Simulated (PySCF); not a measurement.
**MgAlCl₅, a complex of two parts: interaction energy**

Aim: the interaction energy of `[Cl][Al]([Cl])[Cl]` with `[Cl][Mg][Cl]`.

Computed with PySCF 2.14.0; each step states its level. No surroundings beyond the atoms listed, unless a continuum is named. Atoms count from 0, parts from 1.

## 1. The system as given

7 atoms, charge 0, multiplicity 1; geometry: GFN2-xTB. Parts: 1 = atoms 0–3, `[Cl][Al]([Cl])[Cl]`, charge 0; 2 = atoms 4–6, `[Cl][Mg][Cl]`, charge 0.

## 2. Relaxing the molecule at PBE0-D3(BJ)/def2-SVP

What the job is given:

```
{"job": {"xc": "PBE0", "basis": "def2-SVP", "d3": "d3bj", "grid": 2, "kind": "geom"}, "charge": 0, "multiplicity": 1, "parts": [{"atoms": "0-3", "charge": 0, "multiplicity": 1}, {"atoms": "4-6", "charge": 0, "multiplicity": 1}]}
Cl    -0.583986     0.132640     2.094957
Al    -1.122571    -0.061407     0.169526
Cl    -0.556851     1.450758    -1.239810
Cl    -0.454891    -1.758167    -0.952517
Cl    -2.402942    -0.526219    -4.493153
Mg    -1.843905    -0.315584    -2.448357
Cl    -3.197290    -0.172835    -0.349200
```

The run is started by

```bash
$ OMP_NUM_THREADS=1 python cluster_run.py task.json out
```

The driver reads the jobs from task.json and runs them one after another.

Standard output:

```text
step   0  E = -2742.10549011  max force = 0.027857
step   1  E = -2742.11187732  max force = 0.009969
step   2  E = -2742.11238188  max force = 0.004716
step   3  E = -2742.11251897  max force = 0.000924
step   4  E = -2742.11252227  max force = 0.000530
step   5  E = -2742.11252368  max force = 0.000570
step   6  E = -2742.11252019  max force = 0.001012
step   7  E = -2742.11252313  max force = 0.000696
step   8  E = -2742.11252531  max force = 0.000309
optimisation converged
```

It took 2.4 min on 1 thread of Arm Neoverse N1, shared host; peak memory 0.64 GiB.

Along the way:

| step | energy from step 0 (eV) | largest force component (eV/Å) |
| --- | --- | --- |
| 0 | 0.0000 | 1.4325 |
| 1 | -0.1738 | 0.5126 |
| 2 | -0.1875 | 0.2425 |
| 3 | -0.1913 | 0.0475 |
| 4 | -0.1914 | 0.0273 |
| 5 | -0.1914 | 0.0293 |
| 6 | -0.1913 | 0.0520 |
| 7 | -0.1914 | 0.0358 |
| 8 | -0.1914 | 0.0159 |

Close pairs (by a distance rule), those that changed most:

| bond | before (Å) | after (Å) | change (Å) |
| --- | --- | --- | --- |
| Al1–Cl3 | 2.141 | 2.208 | +0.067 |
| Al1–Cl6 | 2.141 | 2.208 | +0.067 |
| Cl4–Mg5 | 2.130 | 2.196 | +0.066 |
| Al1–Cl2 | 2.143 | 2.208 | +0.065 |
| Cl0–Al1 | 2.009 | 2.072 | +0.063 |
| Cl2–Mg5 | 2.497 | 2.544 | +0.047 |
| Mg5–Cl6 | 2.502 | 2.545 | +0.043 |
| Cl3–Mg5 | 2.500 | 2.542 | +0.043 |

The final coordinates are the input of the step that follows.

| at the end point | value |
| --- | --- |
| point group (found at 0.08 Å tolerance) | C3v |
| rotational constants (GHz, main isotopes) | 1.344, 0.429, 0.429 |
| dipole moment (D) | 2.46 |

Contacts at the end point (a selection, picked against the atoms' radii; other short pairs can be missing):

| atoms | distance (Å) | kind (by distance and angle) | angle (°) |
| --- | --- | --- | --- |
| Al1···Cl6 | 2.21 | bonding distance | – |
| Cl3···Mg5 | 2.54 | bonding distance | – |
| Cl2···Mg5 | 2.54 | bonding distance | – |

Against the parts relaxed at this level the binding energy is -47.05 kcal/mol, without counterpoise.

## 3. Counterpoise and decomposition: 2.21 Å

What the job is given:

```
{"job": {"kind": "inter", "xc": "PBE0", "basis": "def2-SVPD", "disp": "d3bj"}, "charge": 0, "multiplicity": 1, "parts": [{"atoms": "0-3", "charge": 0, "multiplicity": 1}, {"atoms": "4-6", "charge": 0, "multiplicity": 1}]}
Cl    -0.438122     0.113049     2.338040
Al    -0.994448    -0.033333     0.347363
Cl    -0.448809     1.536797    -1.106724
Cl    -0.326376    -1.734429    -0.891020
Cl    -2.328378    -0.403672    -4.489974
Mg    -1.749562    -0.241982    -2.377834
Cl    -3.120693    -0.152060    -0.236200
```

With the program's defaults for keys left out, this is: PBE0-D3(BJ)/def2-SVPD interaction energy, counterpoise and uncorrected, gas phase.

Standard output:

```text
part 1, own basis, geometry of the cluster
coarse grid: 6496 points
cycle   1  E = -1621.9257165697  dE =  1.523e-01  |g| = 4.103e-01  |ddm| = 2.607e+00
cycle   2  E = -1621.8781629672  dE =  4.755e-02  |g| = 5.852e-01  |ddm| = 1.769e+00
cycle   3  E = -1621.9868541976  dE = -1.087e-01  |g| = 3.180e-02  |ddm| = 9.692e-01
cycle   4  E = -1621.9871067507  dE = -2.526e-04  |g| = 1.204e-02  |ddm| = 5.300e-02
cycle   5  E = -1621.9871502459  dE = -4.350e-05  |g| = 1.551e-03  |ddm| = 2.300e-02
cycle   6  E = -1621.9871508608  dE = -6.149e-07  |g| = 7.132e-04  |ddm| = 2.988e-03
final grid: 47128 points
cycle   7  E = -1622.1548468243  dE = -7.745e-06  |g| = 2.115e-03  |ddm| = 1.148e-02
cycle   8  E = -1622.1548466307  dE =  1.936e-07  |g| = 2.245e-03  |ddm| = 6.122e-03
cycle   9  E = -1622.1548480581  dE = -1.427e-06  |g| = 2.514e-04  |ddm| = 3.338e-03
cycle  10  E = -1622.1548480792  dE = -2.115e-08  |g| = 3.097e-05  |ddm| = 5.005e-04
cycle  11  E = -1622.1548480795  dE = -2.192e-10  |g| = 1.714e-05  |ddm| = 6.027e-05
converged SCF energy = -1622.1548480795

part 2, own basis, geometry of the cluster
coarse grid: 4872 points
cycle   1  E = -1119.6759269791  dE = -4.025e-02  |g| = 4.044e-01  |ddm| = 1.919e+00
cycle   2  E = -1119.6235936080  dE =  5.233e-02  |g| = 5.896e-01  |ddm| = 1.581e+00
cycle   3  E = -1119.7403610910  dE = -1.168e-01  |g| = 3.426e-02  |ddm| = 8.937e-01
cycle   4  E = -1119.7406176434  dE = -2.566e-04  |g| = 2.188e-02  |ddm| = 7.753e-02
cycle   5  E = -1119.7407611810  dE = -1.435e-04  |g| = 2.031e-03  |ddm| = 2.940e-02
cycle   6  E = -1119.7407626117  dE = -1.431e-06  |g| = 7.364e-04  |ddm| = 3.890e-03
final grid: 35024 points
cycle   7  E = -1119.8471951684  dE = -4.229e-06  |g| = 1.878e-03  |ddm| = 8.750e-03
cycle   8  E = -1119.8471947756  dE =  3.928e-07  |g| = 2.181e-03  |ddm| = 5.837e-03
cycle   9  E = -1119.8471962746  dE = -1.499e-06  |g| = 9.758e-05  |ddm| = 3.090e-03
cycle  10  E = -1119.8471962771  dE = -2.495e-09  |g| = 4.249e-05  |ddm| = 1.583e-04
cycle  11  E = -1119.8471962777  dE = -5.602e-10  |g| = 7.907e-06  |ddm| = 6.388e-05
converged SCF energy = -1119.8471962777

part 1, own basis, relaxed alone
coarse grid: 6496 points
cycle   1  E = -1621.9797327715  dE =  2.412e-01  |g| = 3.524e-01  |ddm| = 2.771e+00
cycle   2  E = -1621.9663044643  dE =  1.343e-02  |g| = 4.223e-01  |ddm| = 1.449e+00
cycle   3  E = -1622.0189557752  dE = -5.265e-02  |g| = 3.211e-02  |ddm| = 7.401e-01
cycle   4  E = -1622.0192408725  dE = -2.851e-04  |g| = 8.573e-03  |ddm| = 5.189e-02
cycle   5  E = -1622.0192627244  dE = -2.185e-05  |g| = 5.483e-04  |ddm| = 1.942e-02
cycle   6  E = -1622.0192628179  dE = -9.352e-08  |g| = 6.370e-05  |ddm| = 1.951e-03
final grid: 47128 points
cycle   7  E = -1622.1875133115  dE = -6.309e-06  |g| = 1.887e-03  |ddm| = 1.184e-02
cycle   8  E = -1622.1875133681  dE = -5.662e-08  |g| = 1.841e-03  |ddm| = 5.378e-03
cycle   9  E = -1622.1875142667  dE = -8.986e-07  |g| = 2.255e-04  |ddm| = 2.745e-03
cycle  10  E = -1622.1875142832  dE = -1.651e-08  |g| = 1.734e-05  |ddm| = 4.692e-04
cycle  11  E = -1622.1875142833  dE = -1.014e-10  |g| = 5.619e-06  |ddm| = 2.961e-05
converged SCF energy = -1622.1875142833

part 2, own basis, relaxed alone
coarse grid: 4872 points
cycle   1  E = -1119.7203403968  dE =  2.268e-02  |g| = 3.722e-01  |ddm| = 2.085e+00
cycle   2  E = -1119.7078291992  dE =  1.251e-02  |g| = 4.478e-01  |ddm| = 1.308e+00
cycle   3  E = -1119.7697605306  dE = -6.193e-02  |g| = 1.219e-02  |ddm| = 6.673e-01
cycle   4  E = -1119.7697956695  dE = -3.514e-05  |g| = 6.336e-03  |ddm| = 2.298e-02
cycle   5  E = -1119.7698081484  dE = -1.248e-05  |g| = 5.149e-04  |ddm| = 1.082e-02
cycle   6  E = -1119.7698082448  dE = -9.637e-08  |g| = 6.632e-05  |ddm| = 1.041e-03
final grid: 35024 points
cycle   7  E = -1119.8772746252  dE = -6.492e-06  |g| = 1.784e-03  |ddm| = 1.042e-02
cycle   8  E = -1119.8772744891  dE =  1.361e-07  |g| = 1.922e-03  |ddm| = 5.581e-03
cycle   9  E = -1119.8772755865  dE = -1.097e-06  |g| = 5.050e-05  |ddm| = 2.720e-03
cycle  10  E = -1119.8772755872  dE = -6.232e-10  |g| = 2.140e-05  |ddm| = 9.190e-05
converged SCF energy = -1119.8772755872

cluster
final grid: 82152 points
cycle   1  E = -2742.0954595528  dE = -1.137e-01  |g| = 3.215e-01  |ddm| = 3.341e+00
cycle   2  E = -2742.0940500416  dE =  1.410e-03  |g| = 3.383e-01  |ddm| = 1.048e+00
cycle   3  E = -2742.1285453566  dE = -3.450e-02  |g| = 3.308e-02  |ddm| = 5.604e-01
cycle   4  E = -2742.1288655415  dE = -3.202e-04  |g| = 8.944e-03  |ddm| = 7.377e-02
cycle   5  E = -2742.1288904441  dE = -2.490e-05  |g| = 2.812e-03  |ddm| = 2.408e-02
cycle   6  E = -2742.1288927975  dE = -2.353e-06  |g| = 3.905e-04  |ddm| = 6.087e-03
cycle   7  E = -2742.1288928476  dE = -5.003e-08  |g| = 1.389e-04  |ddm| = 8.917e-04
cycle   8  E = -2742.1288928533  dE = -5.758e-09  |g| = 2.058e-05  |ddm| = 2.443e-04
cycle   9  E = -2742.1288928535  dE = -1.251e-10  |g| = 8.454e-06  |ddm| = 5.808e-05
converged SCF energy = -2742.1288928535

part 1 in the basis of the cluster
final grid: 82152 points
cycle   1  E = -1622.1580677426  dE = -3.203e-03  |g| = 4.048e-03  |ddm| = 2.035e+00
cycle   2  E = -1622.1580728478  dE = -5.105e-06  |g| = 1.526e-03  |ddm| = 9.312e-02
cycle   3  E = -1622.1580731821  dE = -3.343e-07  |g| = 1.153e-03  |ddm| = 9.047e-03
cycle   4  E = -1622.1580736021  dE = -4.200e-07  |g| = 2.018e-04  |ddm| = 2.363e-03
cycle   5  E = -1622.1580736133  dE = -1.129e-08  |g| = 2.961e-05  |ddm| = 4.144e-04
cycle   6  E = -1622.1580736136  dE = -2.381e-10  |g| = 7.378e-06  |ddm| = 8.021e-05
converged SCF energy = -1622.1580736136

part 2 in the basis of the cluster
final grid: 82152 points
cycle   1  E = -1119.8508062022  dE = -3.605e-03  |g| = 5.745e-03  |ddm| = 1.683e+00
cycle   2  E = -1119.8508150906  dE = -8.888e-06  |g| = 4.209e-03  |ddm| = 1.100e-01
cycle   3  E = -1119.8508206138  dE = -5.523e-06  |g| = 1.136e-03  |ddm| = 1.477e-02
cycle   4  E = -1119.8508209922  dE = -3.785e-07  |g| = 3.535e-04  |ddm| = 4.786e-03
cycle   5  E = -1119.8508210270  dE = -3.479e-08  |g| = 5.051e-05  |ddm| = 7.272e-04
cycle   6  E = -1119.8508210277  dE = -6.648e-10  |g| = 2.208e-05  |ddm| = 1.310e-04
converged SCF energy = -1119.8508210277

Interaction energy (kcal/mol)
  counterpoise      -79.416
  uncorrected       -83.701
  dispersion part    -4.116
  deformation        39.362
  binding           -40.054

Decomposition of the uncorrected value (kcal/mol)
  electrostatic    -116.497
  Pauli             129.214
  orbital           -92.301
  dispersion         -4.116

Charge of each part in the cluster: -0.059 0.059
```

Run time: 48 s. Hardware: 1 thread of Arm Neoverse N1, shared host; peak memory 0.63 GiB.

Contacts at this geometry (a selection, picked against the atoms' radii; other short pairs can be missing):

| atoms | distance (Å) | kind (by distance and angle) | angle (°) |
| --- | --- | --- | --- |
| Al1···Cl6 | 2.21 | bonding distance | – |
| Cl3···Mg5 | 2.54 | bonding distance | – |
| Cl2···Mg5 | 2.54 | bonding distance | – |

The decomposition goes in steps from the parts' own densities: electrostatics between them unchanged, then the rise on making their orbitals orthogonal (called Pauli here; it holds the exchange-correlation between the parts too, so it can be small or negative at long range), then orbital relaxation, then the dispersion term. Charges of the parts share the cluster's density out in proportion to the parts' own densities.

The SCF energies in the log hold no dispersion term; the tabulated energies do.

The parts:

| part | SMILES | deformation (kcal/mol) | HOMO alone (eV) | charge in the cluster (e) |
| --- | --- | --- | --- | --- |
| 1 | [Cl][Al]([Cl])[Cl] | 20.49 | -9.50 | -0.059 |
| 2 | [Cl][Mg][Cl] | 18.87 | -9.06 | 0.059 |

## 4. Counterpoise and decomposition: 2.32 Å

Same as in step 3 but for these lines:

```diff
@@ -5,4 +5,4 @@
 Cl    -0.326376    -1.734429    -0.891020
-Cl    -2.328378    -0.403672    -4.489974
-Mg    -1.749562    -0.241982    -2.377834
-Cl    -3.120693    -0.152060    -0.236200
+Cl    -2.434690    -0.409608    -4.519152
+Mg    -1.855874    -0.247918    -2.407012
+Cl    -3.227005    -0.157996    -0.265378
```

Level: PBE0-D3(BJ)/def2-SVPD interaction energy, counterpoise and uncorrected, gas phase.

Standard output:

```text
part 1, own basis, geometry of the cluster: E = -1622.1548480795 (as before)

part 2, own basis, geometry of the cluster: E = -1119.8471962777 (as before)

part 1, own basis, relaxed alone: E = -1622.1875142833 (as before)

part 2, own basis, relaxed alone: E = -1119.8772755872 (as before)

cluster
final grid: 82152 points
cycle   1  E = -2742.0988711293  dE = -1.001e-01  |g| = 2.913e-01  |ddm| = 3.075e+00
cycle   2  E = -2742.0975538877  dE =  1.317e-03  |g| = 3.084e-01  |ddm| = 9.115e-01
cycle   3  E = -2742.1264710882  dE = -2.892e-02  |g| = 3.008e-02  |ddm| = 4.900e-01
cycle   4  E = -2742.1267362859  dE = -2.652e-04  |g| = 8.494e-03  |ddm| = 6.793e-02
cycle   5  E = -2742.1267592544  dE = -2.297e-05  |g| = 2.707e-03  |ddm| = 2.265e-02
cycle   6  E = -2742.1267614727  dE = -2.218e-06  |g| = 3.988e-04  |ddm| = 5.724e-03
cycle   7  E = -2742.1267615253  dE = -5.265e-08  |g| = 1.328e-04  |ddm| = 8.927e-04
cycle   8  E = -2742.1267615306  dE = -5.250e-09  |g| = 1.875e-05  |ddm| = 2.308e-04
cycle   9  E = -2742.1267615307  dE = -1.019e-10  |g| = 7.671e-06  |ddm| = 5.009e-05
converged SCF energy = -2742.1267615307

part 1 in the basis of the cluster
final grid: 82152 points
cycle   1  E = -1622.1578222523  dE = -2.959e-03  |g| = 3.722e-03  |ddm| = 1.910e+00
cycle   2  E = -1622.1578267036  dE = -4.451e-06  |g| = 1.440e-03  |ddm| = 8.614e-02
cycle   3  E = -1622.1578269936  dE = -2.899e-07  |g| = 1.106e-03  |ddm| = 8.350e-03
cycle   4  E = -1622.1578273826  dE = -3.890e-07  |g| = 1.798e-04  |ddm| = 2.192e-03
cycle   5  E = -1622.1578273914  dE = -8.878e-09  |g| = 2.447e-05  |ddm| = 3.510e-04
cycle   6  E = -1622.1578273916  dE = -1.646e-10  |g| = 6.247e-06  |ddm| = 6.895e-05
converged SCF energy = -1622.1578273916

part 2 in the basis of the cluster
final grid: 82152 points
cycle   1  E = -1119.8506012393  dE = -3.401e-03  |g| = 5.466e-03  |ddm| = 1.677e+00
cycle   2  E = -1119.8506095142  dE = -8.275e-06  |g| = 4.005e-03  |ddm| = 1.095e-01
cycle   3  E = -1119.8506145159  dE = -5.002e-06  |g| = 1.091e-03  |ddm| = 1.432e-02
cycle   4  E = -1119.8506148656  dE = -3.497e-07  |g| = 3.336e-04  |ddm| = 4.691e-03
cycle   5  E = -1119.8506148965  dE = -3.090e-08  |g| = 4.799e-05  |ddm| = 6.746e-04
cycle   6  E = -1119.8506148971  dE = -6.055e-10  |g| = 2.093e-05  |ddm| = 1.214e-04
converged SCF energy = -1119.8506148971

Interaction energy (kcal/mol)
  counterpoise      -78.245
  uncorrected       -82.248
  dispersion part    -3.999
  deformation        39.362
  binding           -38.883

Decomposition of the uncorrected value (kcal/mol)
  electrostatic     -96.401
  Pauli              98.462
  orbital           -80.311
  dispersion         -3.999

Charge of each part in the cluster: -0.060 0.060
```

Run time: 40 s. Hardware: 1 thread of Arm Neoverse N1, shared host; peak memory 0.63 GiB.

In short: -78.25 kcal/mol with counterpoise, basis-set superposition error 4.00.

[end of part 1 of 3]
